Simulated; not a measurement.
# TaH3Br: from a guess to a relaxed structure, part 2 of 3

Aim: relax a trial structure of TaH3Br and see where it ends.

DFT PBE, scalar-relativistic, plane waves, PAW. Earlier steps stand in the parts before.

## (4) Coarse relaxation

input.yaml: that of step 3 with these lines changed.

```diff
@@ -27 +27,6 @@
   spin_polarized: true
+relax:
+  adjacent_minimum: "off"
+  f_tol: 0.04
+  max_steps: 70
+  cell: { stress_tol: 0.4 }
```

Started as:

```sh
> dft run input.yaml --threads 1 --pin off --max-ram 2560MiB --backend cpu --events-out ev --progress --plain --runs-dir out
```

The log of the run:

```text
Warning: RAYON_NUM_THREADS=1 ignored (pool sized by the plan → 1); use --threads N
Engine: dft, x86_64-unknown-linux-gnu
Pseudopotentials: kind: paw
Pseudopotential: Ta, paw, valence charge 13, recommended cutoff 420 eV (normal), Ta.paw
Pseudopotential: H, paw, valence charge 1, recommended cutoff 420 eV (normal), H.paw
Pseudopotential: Br, paw, valence charge 7, recommended cutoff 420 eV (normal), Br.paw
Functional definition: PBE
  parameter kappa = 0.804
  parameter beta = 0.06672455060314922
  exchange = pbe_x(kappa = kappa, mu = beta*pi^2/3)
  correlation = pbe_c(beta = beta)
Crystal: 5 atoms, lattice volume = 67.024 Å³
Basis set: ecut = 420 eV, 1357 PW (Γ), exchange–correlation on 60×60×60 points (8 copies of the dense FFT grid, shifted against one another)
Bands: 17, of which v1, the nominal top of the filled ones, is band 12 counted from 1 (11 counted from 0)
Symmetry: 48 space group operations
Space group: Pm-3m (ITA 221), of the structure as read, at distance tolerance 4.1e-5 Å
Magnetic group: BNS 221.92 (UNI 1594), of the structure as read, at distance tolerance 4.1e-5 Å
k-points: 10 of 64
Non-local potential: Ta, projectors of the file, l = 0: 3, l = 1: 2, l = 2: 2, l = 3: 1
Non-local potential: H, projectors of the file, l = 0: 2, l = 1: 1
Non-local potential: Br, projectors of the file, l = 0: 2, l = 1: 2, l = 2: 2
PAW form: soft (Blöchl's): semilocal exchange-correlation on the pseudo side does not see the compensation charge
PAW one-centre angular grid: Ta, 590 points (default); XC on 64 Gauss nodes
PAW one-centre angular grid: H, 110 points (default); XC on 64 Gauss nodes
PAW one-centre angular grid: Br, 110 points (default); XC on 64 Gauss nodes
Initial density: superposition of atomic densities (chi_scale 0.1, normalization cell, long waves kept (reshape's long-wave potential 0.00 eV rms))
Starting moments: Σ|m| = 1 μB on 1 of 5 sites
Initial wavefunctions: pseudopotential atomic-orbital guess
Functional: x = pbe(κ = 0.804, μ = 0.2195149727645171), c = pbe(β = 0.06672455060314922)
SCF iter   1: F=—  HF=-12762.691443 eV  |F-HF|=—  |Δ(HF+E_count)|=         —  Δρ=4.92e-2 (↑4.60e-2 ↓4.92e-2)  dr2=1.31e1  dr2_m=1.06e-1  M=0.804 μB ∫|m|=1.107 μB  β_m=0.30  ethr=3.10e-3  ⟨swp⟩=5.6  Hψ=1776  notcnv=0
preconditioner: auto → Kerker (q_TF=auto, 2.283 Å⁻¹)  [metal: Δε(μ)=0.073 eV  Ē_g=6.896 eV  σ=0.100 eV  W_gap=0.37  n_scr=18 (ndim 8)  ℏωp=17.6 eV  f_vac=0.000  D(μ)=4.33/eV (n_scr^D=32)]
spin=Collinear: Kerker preconditioning applied to the charge; magnetization (m = ρ↑ − ρ↓) channel mixes plain (no charge-response kernel on spin).
SCF iter   2: F=—  HF=-12761.197957 eV  |F-HF|=—  |Δ(HF+E_count)|=    1.49e0  Δρ=2.95e-2 (↑2.69e-2 ↓2.95e-2)  dr2=2.44e0  dr2_m=7.79e-2  M=0.722 μB ∫|m|=0.911 μB  β_m=0.30  ethr=3.10e-3  ⟨swp⟩=2.2  Hψ=690  notcnv=0  defer=13
preconditioner: auto → Resta (q_TF=auto, 2.283 Å⁻¹)  ε∞=6.8  [insulator: Δε(μ)=0.129 eV  Ē_g=7.277 eV  σ=0.100 eV  W_gap=0.58  n_scr=18 (ndim 8)  ℏωp=17.6 eV  f_vac=0.000  D(μ)=3.37/eV (n_scr^D=26)  ε∞_Penn≈6.8]
spin=Collinear: Resta preconditioning applied to the charge; magnetization (m = ρ↑ − ρ↓) channel mixes plain (no charge-response kernel on spin).
SCF iter   3: F=—  HF=-12760.626323 eV  |F-HF|=—  |Δ(HF+E_count)|=   5.72e-1  Δρ=1.76e-2 (↑1.46e-2 ↓1.76e-2)  dr2=7.16e-1  dr2_m=4.10e-2  M=0.716 μB ∫|m|=0.913 μB  β_m=0.30  ethr=3.10e-3  ⟨swp⟩=2.0  Hψ=555  notcnv=0  defer=13
SCF iter   4: F=—  HF=-12760.399489 eV  |F-HF|=—  |Δ(HF+E_count)|=   2.27e-1  Δρ=8.92e-3 (↑5.83e-3 ↓8.92e-3)  dr2=3.95e-2  dr2_m=2.08e-2  M=0.736 μB ∫|m|=0.926 μB  β_m=0.30  ethr=3.10e-3  ⟨swp⟩=2.4  Hψ=621  notcnv=0  defer=11
SCF iter   5: F=—  HF=-12760.411347 eV  |F-HF|=—  |Δ(HF+E_count)|=   1.19e-2  Δρ=4.49e-3 (↑4.36e-3 ↓4.49e-3)  dr2=3.51e-3  dr2_m=1.10e-2  M=0.762 μB ∫|m|=0.951 μB  β_m=1.00  ethr=1.72e-4  ⟨swp⟩=2.4  Hψ=539  notcnv=0  defer=10
SCF iter   6: F=—  HF=-12760.426376 eV  |F-HF|=—  |Δ(HF+E_count)|=   1.50e-2  Δρ=1.93e-3 (↑1.90e-3 ↓1.93e-3)  dr2=6.72e-4  dr2_m=2.02e-3  M=0.857 μB ∫|m|=1.063 μB  β_m=1.00  ethr=1.53e-5  ⟨swp⟩=2.0  Hψ=586  notcnv=0  defer=12
SCF iter   7: F=—  HF=-12760.431373 eV  |F-HF|=—  |Δ(HF+E_count)|=   5.00e-3  Δρ=1.26e-3 (↑1.26e-3 ↓9.66e-4)  dr2=2.49e-4  dr2_m=7.26e-4  M=0.899 μB ∫|m|=1.137 μB  β_m=1.00  ethr=2.92e-6  ⟨swp⟩=2.1  Hψ=562  notcnv=0  defer=12
SCF iter   8: F=—  HF=-12760.432640 eV  |F-HF|=—  |Δ(HF+E_count)|=   1.27e-3  Δρ=4.89e-4 (↑4.89e-4 ↓3.39e-4)  dr2=9.10e-5  dr2_m=9.85e-5  M=0.905 μB ∫|m|=1.167 μB  β_m=1.00  ethr=1.08e-6  ⟨swp⟩=2.0  Hψ=552  notcnv=0  defer=12
SCF iter   9: F=—  HF=-12760.432892 eV  |F-HF|=—  |Δ(HF+E_count)|=   2.52e-4  Δρ=2.53e-4 (↑9.59e-5 ↓2.53e-4)  dr2=1.36e-4  dr2_m=8.66e-6  M=0.905 μB ∫|m|=1.177 μB  β_m=0.30  ethr=3.96e-7  ⟨swp⟩=2.2  Hψ=546  notcnv=0  defer=12
Mixer restart at iter 9: flushing history
spin-set hold released at iteration 9 (site moments contracting): the magnetisation degrees of freedom join the quasi-Newton model from the next iteration; the mixer history was flushed
SCF iter  10: F=—  HF=-12760.432926 eV  |F-HF|=—  |Δ(HF+E_count)|=   3.41e-5  Δρ=1.54e-4 (↑9.21e-5 ↓1.54e-4)  dr2=1.30e-5  dr2_m=8.09e-6  M=0.906 μB ∫|m|=1.179 μB  β_m=0.51  ethr=3.96e-7  ⟨swp⟩=1.2  Hψ=349  notcnv=0  defer=12
SCF iter  11: F=—  HF=-12760.433004 eV  |F-HF|=—  |Δ(HF+E_count)|=   7.81e-5  Δρ=7.26e-5 (↑6.50e-5 ↓7.26e-5)  dr2=4.68e-7  dr2_m=2.74e-6  M=0.906 μB ∫|m|=1.183 μB  β_m=0.64  ethr=5.67e-8  ⟨swp⟩=2.1  Hψ=470  notcnv=0  defer=12
SCF iter  12: F=—  HF=-12760.433014 eV  |F-HF|=—  |Δ(HF+E_count)|=   9.30e-6  Δρ=2.77e-5 (↑2.77e-5 ↓2.40e-5)  dr2=8.04e-8  dr2_m=3.98e-7  M=0.906 μB ∫|m|=1.185 μB  β_m=0.82  ethr=4.35e-10  ⟨swp⟩=9.0  Hψ=1831  notcnv=0
iter 13 did not close the SCF: its close was put off for a magnetic moment that had not settled (scf_convergence_deferred on its scf_iter line)
SCF iter  13: F=-12760.433015 eV  HF=-12760.433015 eV  |F-HF|=5.78e-10  |Δ(HF+E_count)|=   8.22e-7  Δρ=1.72e-6 (↑1.72e-6 ↓1.48e-6)  dr2=2.21e-9  dr2_m=1.31e-9  M=0.906 μB ∫|m|=1.186 μB  β_m=0.84  ethr=3.50e-10  ⟨swp⟩=5.9  Hψ=1462  notcnv=0
SCF iter  14: F=-12760.433015 eV  HF=-12760.433015 eV  |F-HF|=1.82e-10  |Δ(HF+E_count)|=   2.48e-9  Δρ=4.18e-7 (↑4.18e-7 ↓3.62e-7)  dr2=1.76e-10  dr2_m=3.55e-11  M=0.906 μB ∫|m|=1.187 μB  ethr=9.63e-12  ⟨swp⟩=1.1  Hψ=900  notcnv=0
SCF 1 converged in 14 iterations: F = -12760.433015 eV  dr2 = 1.76e-10
relax step   1: F+E_penalty+E_count = -12760.43301452 eV  Δ(F+E_penalty+E_count) = +0.000e0 eV  max|allowed force component| = 3.462e-29 eV/Å  Δτ_max = 0.0000 Å  P = -11.224 GPa  Ω = 67.024 Å³  (14 SCF iters, dr2 threshold 1.00e-7 eV, accepted)
Crystal: 5 atoms, lattice volume = 57.691 Å³
Basis set: ecut = 420 eV, 1141 PW (Γ), exchange–correlation on 60×60×60 points (8 copies of the dense FFT grid, shifted against one another)
Initial density: handed on by an earlier stage of this run
Starting moments: Σ|m| = 1 μB on 1 of 5 sites; this step starts from the density that it was given
Initial wavefunctions: those handed on with the density
iter 1 solved again at ethr=2.57e-3 eV; its pass at ethr=3.10e-3 eV (dr2=5.91e-1 eV) is discarded
SCF iter   1: F=—  HF=-12761.029389 eV  |F-HF|=—  |Δ(HF+E_count)|=         —  Δρ=1.23e-2 (↑9.48e-3 ↓1.23e-2)  dr2=5.90e-1  dr2_m=8.01e-3  M=0.757 μB ∫|m|=1.030 μB  β_m=0.30  ethr=2.57e-3  ⟨swp⟩=1.0  Hψ=2233  notcnv=0
preconditioner: auto → Resta (q_TF=auto, 2.341 Å⁻¹)  ε∞=6.6  [insulator: Δε(μ)=0.385 eV  Ē_g=8.030 eV  σ=0.100 eV  W_gap=0.52  n_scr=18 (ndim 8)  ℏωp=18.9 eV  f_vac=0.000  D(μ)=2.33/eV (n_scr^D=18)  ε∞_Penn≈6.6]
spin=Collinear: Resta preconditioning applied to the charge; magnetization (m = ρ↑ − ρ↓) channel mixes plain (no charge-response kernel on spin).
SCF iter   2: F=—  HF=-12760.932881 eV  |F-HF|=—  |Δ(HF+E_count)|=   9.65e-2  Δρ=7.62e-3 (↑6.21e-3 ↓7.62e-3)  dr2=1.37e-1  dr2_m=8.03e-3  M=0.719 μB ∫|m|=0.963 μB  β_m=0.44  ethr=2.57e-3  ⟨swp⟩=1.1  Hψ=342  notcnv=0
SCF iter   3: F=—  HF=-12760.900160 eV  |F-HF|=—  |Δ(HF+E_count)|=   3.27e-2  Δρ=3.25e-3 (↑3.25e-3 ↓3.15e-3)  dr2=1.40e-2  dr2_m=2.94e-3  M=0.679 μB ∫|m|=0.898 μB  β_m=0.62  ethr=5.96e-4  ⟨swp⟩=1.6  Hψ=494  notcnv=0  defer=2
SCF iter   4: F=—  HF=-12760.898515 eV  |F-HF|=—  |Δ(HF+E_count)|=   1.65e-3  Δρ=9.23e-4 (↑9.23e-4 ↓6.74e-4)  dr2=6.51e-4  dr2_m=1.69e-4  M=0.658 μB ∫|m|=0.849 μB  β_m=0.81  ethr=6.08e-5  ⟨swp⟩=2.0  Hψ=474  notcnv=0  defer=2
SCF iter   5: F=—  HF=-12760.898920 eV  |F-HF|=—  |Δ(HF+E_count)|=   4.05e-4  Δρ=2.00e-4 (↑1.26e-4 ↓2.00e-4)  dr2=1.32e-5  dr2_m=1.13e-5  M=0.654 μB ∫|m|=0.832 μB  β_m=0.90  ethr=2.83e-6  ⟨swp⟩=2.0  Hψ=471  notcnv=0  defer=2
SCF iter   6: F=—  HF=-12760.898960 eV  |F-HF|=—  |Δ(HF+E_count)|=   3.94e-5  Δρ=3.61e-5 (↑2.47e-5 ↓3.61e-5)  dr2=4.91e-7  dr2_m=3.41e-7  M=0.652 μB ∫|m|=0.825 μB  β_m=0.95  ethr=2.17e-9  ⟨swp⟩=7.5  Hψ=2034  notcnv=0
iter 7 did not close the SCF: its close was put off for a magnetic moment that had not settled (scf_convergence_deferred on its scf_iter line)
SCF iter   7: F=-12760.898961 eV  HF=-12760.898961 eV  |F-HF|=1.47e-9  |Δ(HF+E_count)|=   1.16e-6  Δρ=8.23e-6 (↑8.23e-6 ↓4.03e-6)  dr2=3.56e-8  dr2_m=1.69e-8  M=0.652 μB ∫|m|=0.824 μB  β_m=0.98  ethr=2.14e-9  ⟨swp⟩=3.4  Hψ=1341  notcnv=0
SCF iter   8: F=-12760.898961 eV  HF=-12760.898961 eV  |F-HF|=3.12e-9  |Δ(HF+E_count)|=   3.44e-8  Δρ=1.97e-6 (↑1.97e-6 ↓6.64e-7)  dr2=5.52e-9  dr2_m=6.09e-10  M=0.652 μB ∫|m|=0.824 μB  ethr=1.55e-10  ⟨swp⟩=1.9  Hψ=954  notcnv=0
SCF 2 converged in 8 iterations: F = -12760.898961 eV  dr2 = 5.52e-9
relax step   2: F+E_penalty+E_count = -12760.89896077 eV  Δ(F+E_penalty+E_count) = -4.659e-1 eV  max|allowed force component| = 3.174e-30 eV/Å  Δτ_max = 0.0000 Å  P = -3.500 GPa  Ω = 57.691 Å³  energy of the carried Pulay correction = +6.791e-3 eV  (8 SCF iters, dr2 threshold 5.00e-7 eV, accepted)
Crystal: 5 atoms, lattice volume = 54.275 Å³
Basis set: ecut = 420 eV, 1045 PW (Γ), exchange–correlation on 60×60×60 points (8 copies of the dense FFT grid, shifted against one another)
iter 1 solved again at ethr=4.53e-4 eV; its pass at ethr=3.10e-3 eV (dr2=1.04e-1 eV) is discarded
SCF iter   1: F=—  HF=-12760.951609 eV  |F-HF|=—  |Δ(HF+E_count)|=         —  Δρ=5.02e-3 (↑4.19e-3 ↓5.02e-3)  dr2=1.04e-1  dr2_m=4.43e-4  M=0.653 μB ∫|m|=0.801 μB  β_m=0.30  ethr=4.53e-4  ⟨swp⟩=1.0  Hψ=2275  notcnv=0
preconditioner: auto → Resta (q_TF=auto, 2.365 Å⁻¹)  ε∞=6.3  [insulator: Δε(μ)=0.122 eV  Ē_g=8.486 eV  σ=0.100 eV  W_gap=0.61  n_scr=18 (ndim 8)  ℏωp=19.5 eV  f_vac=0.000  D(μ)=1.30/eV (n_scr^D=6)  ε∞_Penn≈6.3]
spin=Collinear: Resta preconditioning applied to the charge; magnetization (m = ρ↑ − ρ↓) channel mixes plain (no charge-response kernel on spin).
SCF iter   2: F=—  HF=-12760.933295 eV  |F-HF|=—  |Δ(HF+E_count)|=   1.83e-2  Δρ=3.02e-3 (↑2.53e-3 ↓3.02e-3)  dr2=2.90e-2  dr2_m=3.46e-4  M=0.650 μB ∫|m|=0.793 μB  β_m=0.46  ethr=4.53e-4  ⟨swp⟩=1.1  Hψ=341  notcnv=0
SCF iter   3: F=—  HF=-12760.925133 eV  |F-HF|=—  |Δ(HF+E_count)|=   8.16e-3  Δρ=1.04e-3 (↑1.04e-3 ↓9.81e-4)  dr2=2.04e-3  dr2_m=9.61e-5  M=0.645 μB ∫|m|=0.782 μB  β_m=0.65  ethr=1.26e-4  ⟨swp⟩=1.9  Hψ=403  notcnv=0
SCF iter   4: F=—  HF=-12760.924531 eV  |F-HF|=—  |Δ(HF+E_count)|=   6.02e-4  Δρ=2.54e-4 (↑2.54e-4 ↓1.94e-4)  dr2=7.54e-5  dr2_m=4.45e-6  M=0.641 μB ∫|m|=0.775 μB  β_m=0.81  ethr=8.88e-6  ⟨swp⟩=2.0  Hψ=481  notcnv=0
SCF iter   5: F=—  HF=-12760.924558 eV  |F-HF|=—  |Δ(HF+E_count)|=   2.67e-5  Δρ=5.43e-5 (↑3.61e-5 ↓5.43e-5)  dr2=2.30e-6  dr2_m=3.93e-7  M=0.640 μB ∫|m|=0.772 μB  β_m=0.91  ethr=3.28e-7  ⟨swp⟩=2.1  Hψ=471  notcnv=0
iter 6 did not close the SCF: its close was put off for a magnetic moment that had not settled (scf_convergence_deferred on its scf_iter line)
SCF iter   6: F=-12760.924561 eV  HF=-12760.924561 eV  |F-HF|=1.36e-7  |Δ(HF+E_count)|=   3.00e-6  Δρ=1.64e-5 (↑1.31e-5 ↓1.64e-5)  dr2=7.06e-8  dr2_m=8.84e-8  M=0.639 μB ∫|m|=0.770 μB  β_m=0.95  ethr=2.17e-9  ⟨swp⟩=7.6  Hψ=1691  notcnv=0
iter 7 did not close the SCF: its close was put off for a magnetic moment that had not settled (scf_convergence_deferred on its scf_iter line)
SCF iter   7: F=-12760.924561 eV  HF=-12760.924561 eV  |F-HF|=1.68e-8  |Δ(HF+E_count)|=   3.01e-7  Δρ=6.03e-6 (↑6.03e-6 ↓2.51e-6)  dr2=3.18e-8  dr2_m=7.23e-9  M=0.639 μB ∫|m|=0.770 μB  β_m=0.98  ethr=3.07e-10  ⟨swp⟩=2.6  Hψ=1232  notcnv=0
SCF iter   8: F=-12760.924561 eV  HF=-12760.924561 eV  |F-HF|=9.75e-10  |Δ(HF+E_count)|=   1.19e-8  Δρ=1.31e-6 (↑1.31e-6 ↓1.07e-6)  dr2=3.90e-10  dr2_m=6.44e-10  M=0.639 μB ∫|m|=0.769 μB  ethr=1.38e-10  ⟨swp⟩=1.8  Hψ=968  notcnv=0
SCF 3 converged in 8 iterations: F = -12760.924561 eV  dr2 = 3.90e-10
relax step   3: F+E_penalty+E_count = -12760.92456128 eV  Δ(F+E_penalty+E_count) = -2.560e-2 eV  max|allowed force component| = 1.386e-30 eV/Å  Δτ_max = 0.0000 Å  P = +1.616 GPa  Ω = 54.275 Å³  energy of the carried Pulay correction = +9.539e-3 eV  (8 SCF iters, dr2 threshold 5.00e-7 eV, accepted)
[... 14 lines left out ...]
relax step   4: F+E_penalty+E_count = -12760.92859469 eV  Δ(F+E_penalty+E_count) = -4.033e-3 eV  max|allowed force component| = 7.310e-30 eV/Å  Δτ_max = 0.0000 Å  P = +0.011 GPa  Ω = 55.239 Å³  energy of the carried Pulay correction = +8.748e-3 eV  (7 SCF iters, dr2 threshold 5.00e-7 eV, accepted)
Basis set: ecut = 420 eV, 1045 PW (Γ), exchange–correlation on 54×54×54 points (8 copies of the dense FFT grid, shifted against one another)
Initial wavefunctions: pseudopotential atomic-orbital guess (no wavefunctions were taken with the density)
iter 1 solved again at ethr=4.49e-8 eV; its pass at ethr=3.10e-3 eV (dr2=1.03e-5 eV) is discarded
SCF iter   1: F=—  HF=-12760.922691 eV  |F-HF|=—  |Δ(HF+E_count)|=         —  Δρ=2.08e-4 (↑2.05e-4 ↓2.08e-4)  dr2=9.41e-6  dr2_m=6.54e-8  M=0.643 μB ∫|m|=0.786 μB  β_m=0.30  ethr=4.49e-8  ⟨swp⟩=3.9  Hψ=2893  notcnv=0
preconditioner: auto → Kerker (q_TF=auto, 2.358 Å⁻¹)  [metal: Δε(μ)=0.065 eV  Ē_g=8.461 eV  σ=0.100 eV  W_gap=0.35  n_scr=18 (ndim 8)  ℏωp=19.3 eV  f_vac=0.000  D(μ)=1.73/eV (n_scr^D=18)]
spin=Collinear: Kerker preconditioning applied to the charge; magnetization (m = ρ↑ − ρ↓) channel mixes plain (no charge-response kernel on spin).
SCF iter   2: F=—  HF=-12760.922718 eV  |F-HF|=—  |Δ(HF+E_count)|=   2.73e-5  Δρ=1.50e-4 (↑1.47e-4 ↓1.50e-4)  dr2=4.77e-6  dr2_m=3.27e-8  M=0.643 μB ∫|m|=0.786 μB  β_m=0.65  ethr=4.09e-8  ⟨swp⟩=1.1  Hψ=341  notcnv=0
SCF iter   3: F=—  HF=-12760.922749 eV  |F-HF|=—  |Δ(HF+E_count)|=   3.08e-5  Δρ=3.34e-6 (↑3.34e-6 ↓2.90e-6)  dr2=4.49e-9  dr2_m=1.61e-10  M=0.643 μB ∫|m|=0.786 μB  β_m=0.72  ethr=2.07e-8  ⟨swp⟩=2.1  Hψ=479  notcnv=0
SCF iter   4: F=—  HF=-12760.922747 eV  |F-HF|=—  |Δ(HF+E_count)|=   2.50e-6  Δρ=8.67e-7 (↑8.67e-7 ↓8.62e-7)  dr2=5.07e-10  dr2_m=4.81e-11  M=0.643 μB ∫|m|=0.786 μB  β_m=0.86  ethr=1.39e-11  ⟨swp⟩=6.0  Hψ=1417  notcnv=0
SCF iter   5: F=-12760.922747 eV  HF=-12760.922747 eV  |F-HF|=1.46e-11  |Δ(HF+E_count)|=   1.36e-9  Δρ=2.63e-7 (↑2.63e-7 ↓1.51e-7)  dr2=3.44e-11  dr2_m=1.47e-11  M=0.643 μB ∫|m|=0.786 μB  ethr=2.20e-12  ⟨swp⟩=2.0  Hψ=1099  notcnv=0
SCF 5 converged in 5 iterations: F = -12760.922747 eV  dr2 = 3.44e-11
relax step   5: F+E_penalty+E_count = -12760.92274679 eV  Δ(F+E_penalty+E_count) = +5.848e-3 eV  max|allowed force component| = 2.974e-30 eV/Å  Δτ_max = 0.0000 Å  P = -0.065 GPa  Ω = 55.239 Å³  stress off target by 6.46e-2 GPa  SCF on the basis re-selected at this cell (its energy is not comparable with the rows above)  (5 SCF iters)
basis re-selected at this cell: Δ(F+E_penalty+E_count) = +5.848e-3 eV, ΔP = -0.075 GPa vs the last step (what re-selecting the basis moved, of the pressure what is left beyond the Pulay correction that the steps carried, after the strain that the cell walked since its last selection, with what the two solves' SCF thresholds leave and, on support functions, any second-order correction that the steps lacked; it is no measure of the basis error at this ecutwfc). The dense FFT grid was sized anew with the basis: this SCF ran on 27×27×27 points, the steps before it on 30×30×30, so part of this shift can come from that change (see relax.cell in the input reference). This SCF's stress stands 6.46e-2 GPa from its target on what of the cell is left free (relax.cell.stress_tol is 4.00e-1 GPa) and its largest allowed force component is 2.97e-30 eV/Å (relax.f_tol is 4.00e-2 eV/Å): within both
SCF converged after 5 iterations
Magnetization: 0.6433 μB (11.8216 up, 11.1784 down)
Absolute magnetization: 0.7858 μB (∫|ρ↑−ρ↓|, with the PAW one-centre terms)
Spin contamination: 0.0090 ħ² per cell (⟨S²⟩ above its minimum at these occupations)
Per-site moments (μB) at R_I (Å): [(0.23587782827878925, 0.7854939593245779), (-0.0006334700041211659, 0.7854939593245779), (-0.0006334700041210329, 0.7854939593245779), (-0.0006334700041210739, 0.7854939593245779), (-0.04452064382710132, 1.1108562104389583)]
Free energy (F): -12760.922747 eV
Harris-Foulkes:  -12760.922747 eV  (|F-HF|=1.46e-11)
Internal energy: -12760.914097 eV  (E = F + TS)
E sigma→0 (E₀):  -12760.918422 eV
Entropy (-TS):   -0.008650 eV (-1.730 meV/atom)
Fermi energy:    9.800857 eV
--- Per-component energies (eV) ---
  E_band       = -215.701737
  E_kinetic    = 537.277167
  E_local      = -1036.238938  (includes V_loc(G=0)·N_el)
  E_nonlocal   = 88.074075
  E_hartree    = 330.320218
  E_xc         = -507.735629
  E_vxc        = -339.818099  (∫ρ·V_xc dr)
  E_paw        = -10644.266775  (= ΣΔE_a)
  E_vpaw       = -125.632446  (= ΣTr[D̂ρ^β])
  E_aug_tail   = -0.003849  (compensation charges beyond the density's cutoff)
  E_ewald      = -1528.340366
  E_smearing   = -0.008650  (= −TS)
  E_closure    = 0.000000  (closes the sum)
  Σ components = -12760.922747   (vs F -12760.922747, Δ=0.00e0)
--- Forces (eV/Å), atoms counted from 1 ---
  atom   1  Ta     0.00000000     0.00000000     0.00000000
  atom   2  H      0.00000000    -0.00000000     0.00000000
  atom   3  H     -0.00000000    -0.00000000    -0.00000000
  atom   4  H     -0.00000000    -0.00000000     0.00000000
  atom   5  Br    -0.00000000     0.00000000     0.00000000
  max |Σ_I F_I| component: 2.88e-30 eV/Å
--- Stress (GPa, compression-positive) ---
       -0.064601      -0.000000      -0.000000
       -0.000000      -0.064601       0.000000
       -0.000000       0.000000      -0.064601
  P = ⅓ Tr σ = -0.0646 GPa (-0.646 kbar)
--- Band table (eV; the first three rows and the last of 20) ---
  k-point 0 ↑: bands = ["-59.8785", "-26.3210", "-26.3210", "-26.3210", "-6.5302", "2.9241", "3.6615", "3.6615", "6.3474", "6.3474", "6.3474", "10.1397", "10.1397", "10.1397", "17.4148", "17.4148", "18.5728"]
  k-point 1 ↑: bands = ["-59.8780", "-26.3524", "-26.3194", "-26.3194", "-6.3172", "1.8335", "3.7679", "4.5300", "6.2075", "6.2075", "7.5775", "10.2188", "10.4147", "10.4147", "14.3322", "16.0419", "16.8573"]
  k-point 2 ↑: bands = ["-59.8774", "-26.3837", "-26.3178", "-26.3178", "-6.0793", "0.9157", "3.8805", "6.0689", "6.0689", "6.3435", "8.4045", "10.3010", "10.7996", "10.7996", "11.0558", "15.0474", "15.4999"]
  k-point 9 ↓: bands = ["-59.6213", "-26.0192", "-26.0192", "-26.0192", "-5.6734", "4.3266", "4.3266", "4.3266", "6.1537", "6.1537", "6.1537", "10.8050", "10.8050", "11.6304", "11.6304", "11.6304", "11.9368"]
--- Relaxed structure (4 steps of the walk, 4 accepted, 1 SCFs on fresh bases) ---
  F+E_penalty+E_count = -12760.92274679 eV   max|allowed force component| = 2.974e-30 eV/Å   (the final SCF, on the basis selected at the relaxed cell)
  cell:  # Å, volume = 55.2391 Å³
    - [3.80845556036159, 5.456801509097168e-34, -1.4765462906968807e-33]
    - [-4.81482486096809e-34, 3.8084555603615895, -2.5679065925163143e-34]
    - [-1.4765462906968807e-33, -2.5679065925163143e-34, 3.8084555603615895]
  atoms:
    - { symbol: Ta, position: [1.9755447130903814e-34, -4.599068092075144e-34, -2.7025451675079628e-34] }
    - { symbol: H, position: [0.49999999999999994, 6.226916935661664e-34, -2.5286972327560224e-35] }
    - { symbol: H, position: [-5.531525196653458e-34, 0.5, -3.31891511799156e-35] }
    - { symbol: H, position: [-4.662285522893897e-34, -1.12210939703574e-34, 0.5] }
    - { symbol: Br, position: [0.49999999999999994, 0.5, 0.5] }
--- Löwdin populations: 5 sites ---
  site symbol       q [e]    m [muB]
     0     Ta     12.0736     0.7381
     1      H      1.2675    -0.0139
     2      H      1.2675    -0.0139
     3      H      1.2675    -0.0139
     4     Br      7.0229    -0.0622
  spilling = 0.004396 (of n_electrons = 23.000000)
```

Wall time 37 s (1 thread of Intel Xeon at 2.50GHz (Skylake/Cascade Lake), shared host); peak memory 0.34 GiB.

Relaxation path:

| step | E - E(step 1) (eV/cell) | largest force component (eV/Å) | pressure (GPa) | volume (Å³) |
| --- | --- | --- | --- | --- |
| 1 | 0.0000 | 0.0000 | -11.22 | 67.02 |
| 2 | -0.4659 | 0.0000 | -3.50 | 57.69 |
| 3 | -0.4915 | 0.0000 | 1.62 | 54.28 |
| 4 | -0.4956 | 0.0000 | 0.01 | 55.24 |
| 5 | -0.4897 | 0.0000 | -0.06 | 55.24 |

Step 1 is the start. Step 5 repeats the geometry before it on a plane-wave basis chosen anew for that cell, so its energy need not be comparable with the rows above.

|  | before | after | change |
| --- | --- | --- | --- |
| a (Å) | 4.062 | 3.808 | -6.2 % |
| b (Å) | 4.062 | 3.808 | -6.2 % |
| c (Å) | 4.062 | 3.808 | -6.2 % |
| volume (Å³/atom) | 13.40 | 11.05 | -17.6 % |
| shortest distance (Å) | 2.031 | 1.904 | -6.2 % |
| space group (0.01 Å) | Pm-3m | Pm-3m | same |

The run keeps the 48 symmetry operations of the start, so it could not have lowered the symmetry.

Per atom:

```csv
atom,moment in the atom's sphere (μB),Löwdin electrons
Ta1,0.24,12.07
H2,0.00,1.27
H3,0.00,1.27
H4,0.00,1.27
Br5,-0.04,7.02
```

(Continued in part 3 of 3.)
